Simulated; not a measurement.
# CdTe (cinnabar): the cost of one run

Program: an electronic-structure code. Level of theory: DFT r2SCAN, scalar-relativistic, plane waves, PAW. These are calculated values, not measurements.

## Step 1: The starting structure

The structure is trigonal, space group P3_121 (No. 152). Conventional cell: a = 4.292 Å, b = 4.292 Å, c = 10.235 Å, α = 90.00°, β = 90.00°, γ = 120.00°. Cd (site symmetry 2) is surrounded by 4 Te at 2.72 to 2.97 Å. Te (site symmetry 2) is surrounded by 4 Cd at 2.72 to 2.97 Å.

As a file:

```cif
data_structure
_symmetry_space_group_name_H-M 'P 1'
_symmetry_Int_Tables_number 1
_cell_length_a 4.2920
_cell_length_b 4.2920
_cell_length_c 10.2350
_cell_angle_alpha 90.000
_cell_angle_beta 90.000
_cell_angle_gamma 120.000
_cell_volume 163.28
loop_
_atom_site_label
_atom_site_type_symbol
_atom_site_fract_x
_atom_site_fract_y
_atom_site_fract_z
_atom_site_occupancy
Cd1 Cd 0.64100 0.00000 0.33333 1
Cd2 Cd 0.00000 0.64100 0.66667 1
Cd3 Cd 0.35900 0.35900 0.00000 1
Te1 Te 0.56400 0.00000 0.83333 1
Te2 Te 0.00000 0.56400 0.16667 1
Te3 Te 0.43600 0.43600 0.50000 1
```

## Step 2: Cell and atoms relaxed at 3 GPa

input.yaml

```yaml
crystal:
  lattice:
    - [4.292, 0.0, 0.0]
    - [-2.146, 3.716981033, 0.0]
    - [0.0, 0.0, 10.235]
  atoms:
    - { symbol: Cd, position: [0.641, 0.0, 0.3333333333] }
    - { symbol: Cd, position: [0.0, 0.641, 0.6666666667] }
    - { symbol: Cd, position: [0.359, 0.359, 0.0] }
    - { symbol: Te, position: [0.564, 0.0, 0.8333333333] }
    - { symbol: Te, position: [0.0, 0.564, 0.1666666667] }
    - { symbol: Te, position: [0.436, 0.436, 0.5] }
scf:
  occupations: { method: gaussian, width: 0.02 }
output:
  forces: true
  stress: true
  eigenvalues: true
  write_density: true
  write_potential: true
  elf: true
  volumetric_format: npy
hamiltonian:
  xc: r2scan
basis:
  ecutwfc: 420
kpoints:
  mp_grid: { grid: [7, 7, 3] }
relax:
  f_tol: 0.004
  max_steps: 60
  cell: { stress_tol: 0.03, p_target: 3 }
```

On the command line:

```
dft run input.yaml --threads 3 --pin off --max-ram 9216MiB --backend cpu --events-out ev --progress --plain --runs-dir out
```

Q: Estimate wall time and peak memory on 3 threads of Intel Xeon Platinum 8488C (Sapphire Rapids), shared host.

About 82 s, with a peak of 0.81 GiB.
